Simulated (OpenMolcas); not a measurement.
# C2H6Cl2Si (dichlorodimethylsilane): a chain of runs, part 2 of 3

OpenMolcas 26.06.

### Step 5. An energy scan at SC-NEVPT2(2,2)/ANO-RCC-VDZP (DKH2, RICD fitting, pt2 variant SC-NEVPT2) (run 4)

File step4.inp:

```
>>> COPY $CurrDir/step2.RasOrb $Project.RasOrb
>>> ForEach K in (1, 2, 3, 4, 5, 6, 7, 8, 9)

&GATEWAY
 COORD = $CurrDir/point$K.xyz
 BASIS = ANO-RCC-VDZP
 GROUP = NoSym
 RICD

&SEWARD

&RASSCF
 FILEORB = $Project.RasOrb
 SPIN = 1
 NACTEL = 2 0 0
 INACTIVE = 32
 RAS2 = 2
 ORBLISTING = Nothing
 ORBAPPEAR = Compact

&CASPT2
 SC-NEVPT2
 FROZEN = 17
>>> EndDo
```

Command:

```console
$ export MOLCAS_MEM=1860
$ pymolcas step4.inp > step4.log
```

The log of the run:

```text
--- Start Module: gateway ---

                                              &GATEWAY

                       available to each process: 1.9 GB of memory, 1 thread

++    Symmetry information:
      ---------------------

                    Character Table for C1

                             E
                    a        1  x, y, xy, Rz, z, xz, Ry, yz, Rx, I
--

++    Basis set information:
      ----------------------

      Basis set label: C.ANO-RCC...3S2P1D.

      Electronic valence basis set:
      ------------------
      Associated Effective Charge   6.000000 au
      Associated Actual Charge      6.000000 au
      Nuclear Model: Point charge

      Shell  nPrim  nBasis  Cartesian Spherical Contaminant
         s      14       3        X
         p       9       2        X
         d       4       1                 X

      Basis set label: SI.ANO-RCC...4S3P1D.

      Electronic valence basis set:
      ------------------
      Associated Effective Charge  14.000000 au
      Associated Actual Charge     14.000000 au
      Nuclear Model: Point charge

      Shell  nPrim  nBasis  Cartesian Spherical Contaminant
         s      17       4        X
         p      12       3        X
         d       5       1                 X

      Basis set label: C.ANO-RCC...3S2P1D.

      Electronic valence basis set:
      ------------------
      Associated Effective Charge   6.000000 au
      Associated Actual Charge      6.000000 au
      Nuclear Model: Point charge

      Shell  nPrim  nBasis  Cartesian Spherical Contaminant
         s      14       3        X
         p       9       2        X
         d       4       1                 X

      Basis set label: CL.ANO-RCC...4S3P1D.

      Electronic valence basis set:
      ------------------
      Associated Effective Charge  17.000000 au
      Associated Actual Charge     17.000000 au
      Nuclear Model: Point charge

      Shell  nPrim  nBasis  Cartesian Spherical Contaminant
         s      17       4        X
         p      12       3        X
         d       5       1                 X

      Basis set label: H.ANO-RCC...2S1P.

      Electronic valence basis set:
      ------------------
      Associated Effective Charge   1.000000 au
      Associated Actual Charge      1.000000 au
      Nuclear Model: Point charge

      Shell  nPrim  nBasis  Cartesian Spherical Contaminant
         s       8       2        X
         p       4       1        X
--

++    Molecular structure info:
      -------------------------

                    ************************************************
                    **** Cartesian Coordinates / bohr, angstrom ****
                    ************************************************

     Center  Label                x              y              z                     x              y              z
        1      C1              -2.742548       0.532890       1.274798             -1.451294       0.281993       0.674594
        2      SI2              0.137810       0.798302      -0.690555              0.072926       0.422443      -0.365426
        3      C3               2.716323      -1.383198       0.216003              1.437416      -0.731957       0.114304
[... 7 lines of this table left out ...]
       11      H11              2.082641      -3.342485       0.062482              1.102086      -1.768767       0.033064

                    ***************************************
                    *    InterNuclear Distances / bohr    *
                    ***************************************

               1 C1            2 SI2           3 C3            4 CL4           5 CL5           6 H6
    1 C1       0.000000
    2 SI2      3.497073        0.000000
    3 C3       5.881472        3.497072        0.000000
    4 CL4      6.003547        3.889290        6.003549        0.000000
[... 6 lines of this table left out ...]
   11 H11      6.306401        4.636329        2.064928        6.346707        7.833189        6.821707

               7 H7            8 H8            9 H9           10 H10          11 H11
    7 H7       0.000000
    8 H8       3.349741        0.000000
    9 H9       8.166660        6.906980        0.000000
   10 H10      9.188203        8.166203        3.349751        0.000000
   11 H11      8.166271        6.036727        3.356424        3.349737        0.000000

                    *******************************************
                    *    InterNuclear Distances / angstrom    *
                    *******************************************

               1 C1            2 SI2           3 C3            4 CL4           5 CL5           6 H6
    1 C1       0.000000
    2 SI2      1.850571        0.000000
    3 C3       3.112341        1.850571        0.000000
    4 CL4      3.176940        2.058124        3.176941        0.000000
[... 6 lines of this table left out ...]
   11 H11      3.337203        2.453440        1.092713        3.358533        4.145145        3.609892

               7 H7            8 H8            9 H9           10 H10          11 H11
    7 H7       0.000000
    8 H8       1.772606        0.000000
    9 H9       4.321611        3.655016        0.000000
   10 H10      4.862188        4.321368        1.772612        0.000000
   11 H11      4.321405        3.194498        1.776143        1.772605        0.000000

[... 144 lines left out ...]
                                         RASSCF iterations: Energy and convergence statistics
[... 23 lines left out ...]
      conf/sym  11     Coeff  Weight
[... 24 lines left out ...]
      Final state energy(ies):
[... 105 lines left out ...]
      Spin density orbitals for root   1 are written to the SPDORB.1 file
[... 93 lines left out ...]
      Reference energy:       -1290.8352001101
[... 16 lines left out ...]
      Total energy:           -1291.4974248865
[... 316 lines left out ...]
      Convergence after 10 iterations
[... 16 lines left out ...]
      Natural orbitals and occupation numbers for root  1
[... 23 lines left out ...]
::    RASSCF root number  1 Total energy:  -1290.84637878
[... 114 lines left out ...]
 ###    WARNING: User changed nr of frozen orbitals.                         ###
[... 84 lines left out ...]
      Total energy:           -1291.5082481075
[... 15 lines left out ...]
      Reference weight:           0.79194
[... 322 lines left out ...]
      Note: transformation to natural orbitals
[... 12 lines left out ...]
      *                                                    Final results                                                     *
[... 20 lines left out ...]
      Von Neumann Entropy (Root   1) =  0.09398
[... 159 lines left out ...]
      Imaginary shift                            0.00
[... 40 lines left out ...]
      Reference weight:           0.79144
[... 27 lines left out ...]
::    SC-NEVPT2 Root  1     Total energy:  -1291.50342799
[... 311 lines left out ...]
      printout of CI-coefficients larger than  0.05 for root  1
[... 12 lines left out ...]
++    Final optimization conditions:
[... 46 lines left out ...]
      Dipole Moment (debye):
[... 148 lines left out ...]
 Compute H0 matrices for state    1
[... 29 lines left out ...]
  FINAL SC-NEVPT2 RESULT:
[... 241 lines left out ...]
      Nuclear repulsion energy =  362.81450689
[... 91 lines left out ...]
      energy=   -1290.788695
[... 15 lines left out ...]
      RASSCF energy for state  1                  -1290.78869514
[... 114 lines left out ...]
      Natural orbitals for root   1 are written to the RASORB.1 file
[... 92 lines left out ...]
  FINAL PC-NEVPT2 RESULT:
[... 15 lines left out ...]
      Reference energy:       -1290.7886951401
[... 306 lines left out ...]
                                         RASSCF iterations: Energy and convergence statistics
[... 23 lines left out ...]
      conf/sym  11     Coeff  Weight
[... 24 lines left out ...]
      Final state energy(ies):
[... 105 lines left out ...]
      Spin density orbitals for root   1 are written to the SPDORB.1 file
[... 93 lines left out ...]
      Reference energy:       -1290.7500289718
[... 16 lines left out ...]
      Total energy:           -1291.4053467414
[... 314 lines left out ...]
      Convergence after 12 iterations
[... 16 lines left out ...]
      Natural orbitals and occupation numbers for root  1
[... 23 lines left out ...]
::    RASSCF root number  1 Total energy:  -1290.71716068
[... 114 lines left out ...]
 ###    WARNING: User changed nr of frozen orbitals.                         ###
[... 84 lines left out ...]
      Total energy:           -1291.3692606309
[... 15 lines left out ...]
      Reference weight:           0.79148
[... 320 lines left out ...]
      Note: transformation to natural orbitals
[... 12 lines left out ...]
      *                                                    Final results                                                     *
[... 20 lines left out ...]
      Von Neumann Entropy (Root   1) =  0.83137
[... 159 lines left out ...]
      Imaginary shift                            0.00
[... 40 lines left out ...]
      Reference weight:           0.79236
[... 27 lines left out ...]
::    SC-NEVPT2 Root  1     Total energy:  -1291.34332395
[... 309 lines left out ...]
      printout of CI-coefficients larger than  0.05 for root  1
[... 12 lines left out ...]
++    Final optimization conditions:
[... 46 lines left out ...]
      Dipole Moment (debye):
[... 26 lines left out ...]
      Total       -0.4505   1.0826  -0.5673  -0.3292  -0.3339  -0.0024   0.1234   0.1183   0.1200   0.1225

                   H11
      Nuclear      1.0000
      Electronic  -0.8833

      Total        0.1167
--

      Natural Bond Order analysis for root number:  1

++    Natural Bond Order analysis
      ---------------------------
      Based on LoProp computed density
      -------------------------------------------------------------------------------------
      Atom A       Atom B       Bond Order
        SI2          C3             0.783
      -------------------------------------------------------------------------------------
      NBO located      1.566 electrons involved in    1 bonds.
      NBO located      0.998 non-bonded electrons on atom C1
      NBO located      0.954 non-bonded electrons on atom SI2
      NBO located      1.000 non-bonded electrons on atom SI2
      NBO located      1.000 non-bonded electrons on atom SI2
      NBO located      0.999 non-bonded electrons on atom SI2
      NBO located      0.998 non-bonded electrons on atom SI2
      NBO located      0.987 non-bonded electrons on atom C3
      NBO located      1.010 non-bonded electrons on atom CL4
      NBO located      0.998 non-bonded electrons on atom CL4
      NBO located      1.000 non-bonded electrons on atom CL4
      NBO located      1.000 non-bonded electrons on atom CL4
      NBO located      1.000 non-bonded electrons on atom CL4
      NBO located      1.000 non-bonded electrons on atom CL4
      NBO located      1.000 non-bonded electrons on atom CL4
      NBO located      0.987 non-bonded electrons on atom CL5
      NBO located      1.000 non-bonded electrons on atom CL5
      NBO located      1.000 non-bonded electrons on atom CL5
      NBO located      1.000 non-bonded electrons on atom CL5
      NBO located      1.000 non-bonded electrons on atom CL5
      NBO located      1.000 non-bonded electrons on atom CL5
      The remaining   14.874 electrons are to be considered as diffuse
--

--

      Average orbitals are written to the RASORB file
      Natural orbitals for root   1 are written to the RASORB.1 file
      Spin density orbitals for root   1 are written to the SPDORB.1 file

--- Stop Module: rasscf /rc=_RC_ALL_IS_WELL_ ---
--- Module rasscf spent 4 seconds ---

--- Start Module: caspt2 ---

                                              &CASPT2

                       available to each process: 1.9 GB of memory, 1 thread

 ###############################################################################
 ###    WARNING: User changed nr of frozen orbitals.                         ###
 ###############################################################################

++    Wave function specifications:
      -----------------------------

      Number of closed shell electrons          30
      Number of electrons in active shells       2
      Max number of holes in RAS1 space          0
      Max number of electrons in RAS3 space      0
      Number of inactive orbitals               15
      Number of active orbitals                  2
      Number of secondary orbitals              78
      Spin quantum number                      0.0
      State symmetry                             1
      Number of CSFs                             3
      Number of CASSCF root(s) available         1
      NEVPT2 state passed to geometry opt.       1
      A file JOBMIX will be created
      This is a CASSCF or RASSCF reference function
--

++    Orbital specifications:
      -----------------------

      Symmetry species                           1
                                                 a
      Frozen orbitals                           17
      Inactive orbitals                         15
      Active orbitals                            2
      Secondary orbitals                        78
      Deleted orbitals                           0
      Number of basis functions                112
--

++    NEVPT2 specifications:
      ----------------------

      Type of calculation                        SS-NEVPT2
      Internal contraction for energies          partially and strongly contracted
                                                 (PC-NEVPT2 and SC-NEVPT2)
      Denominator threshold for SC-NEVPT2        1.00E-09
      Fock operator                              state-specific
      0th-order Hamiltonian                      DYALL
      IPEA shift                                 0.00
      Real shift                                 0.00
      Imaginary shift                            0.00
      The input orbitals will be transformed to quasi-canonical
--

--------------------------------------------------------------------------------
 Estimated memory requirements:
  POLY3 :                   250070
  RHS:                     1025540
  SIGMA :                   989440
  PRPCTL:                        0
 Available workspace:    232482498

++ NEVPT2 computation for group   1

********************************************************************************
 Multi-State initialization phase begins for group   1
--------------------------------------------------------------------------------
********************************************************************************
 Compute H0 matrices for state    1
--------------------------------------------------------------------------------
--------------------------------------------------------------------------------
 H0 matrices have been computed.

********************************************************************************
  NEVPT2 EQUATION SOLUTION
--------------------------------------------------------------------------------

  Total nr of NEVPT2 parameters:
   Before reduction:      925470
   After  reduction:      910722

 Variance of |WF0>:       1.7789487709
-----------------------------------------------------------------------------------------------------------------------------

  FINAL PC-NEVPT2 RESULT:

      Reference energy:       -1290.6847019760
      E2 (Non-variational):      -0.6469204792
      E2 (Variational):          -0.6469204792
      Total energy:           -1291.3316224553
      Residual norm:              0.0000000000
      Reference weight:           0.79306

      Contributions to the PC-NEVPT2 correlation energy
      Active & Virtual Only:         -0.0001641202
      One Inactive Excited:          -0.0393362767
      Two Inactive Excited:          -0.6074200823

  FINAL SC-NEVPT2 RESULT:

      Reference energy:       -1290.6847019760
      E2 (Non-variational):      -0.6468825677
      E2 (Variational):          -0.6468825677
      Total energy:           -1291.3315845437
      Residual norm:              0.0000000000
      Reference weight:           0.79313

      Contributions to the SC-NEVPT2 correlation energy
      Active & Virtual only:         -0.0001641579
      One Inactive Excited:          -0.0392992323
      Two Inactive Excited:          -0.6074191775

   (Skip denominator check etc. with SC-NEVPT2 wavefunction)

   (Skipping property calculation,
    use PROP keyword to activate)
--

  Total SC-NEVPT2 energies:
::    SC-NEVPT2 Root  1     Total energy:  -1291.33158454

  A NEW JOBIPH FILE NAMED 'JOBMIX' IS PREPARED.
********************************************************************************
--- Stop Module: caspt2 /rc=_RC_ALL_IS_WELL_ ---
--- Module caspt2 spent 1 second ---

>>> END FOREACH

.##################.
.# Happy landing! #.
.##################.

    Timing: Wall=97.01 User=91.93 System=4.46
```

Run time: 98 s. Hardware: 1 thread of Arm Neoverse V2, shared host; peak memory 0.1 GiB.

The scan, from its lowest point:

| H6–C1 (Å) | energy (kJ/mol) |
| --- | --- |
| 0.983 | 28.3 |
| 1.093 | 0.0 |
| 1.202 | 12.5 |
| 1.366 | 67.4 |
| 1.584 | 160.9 |
| 1.858 | 270.1 |
| 2.185 | 365.0 |
| 2.623 | 432.9 |
| 3.278 | 463.7 |

(Part 2 of 3 ends here.)
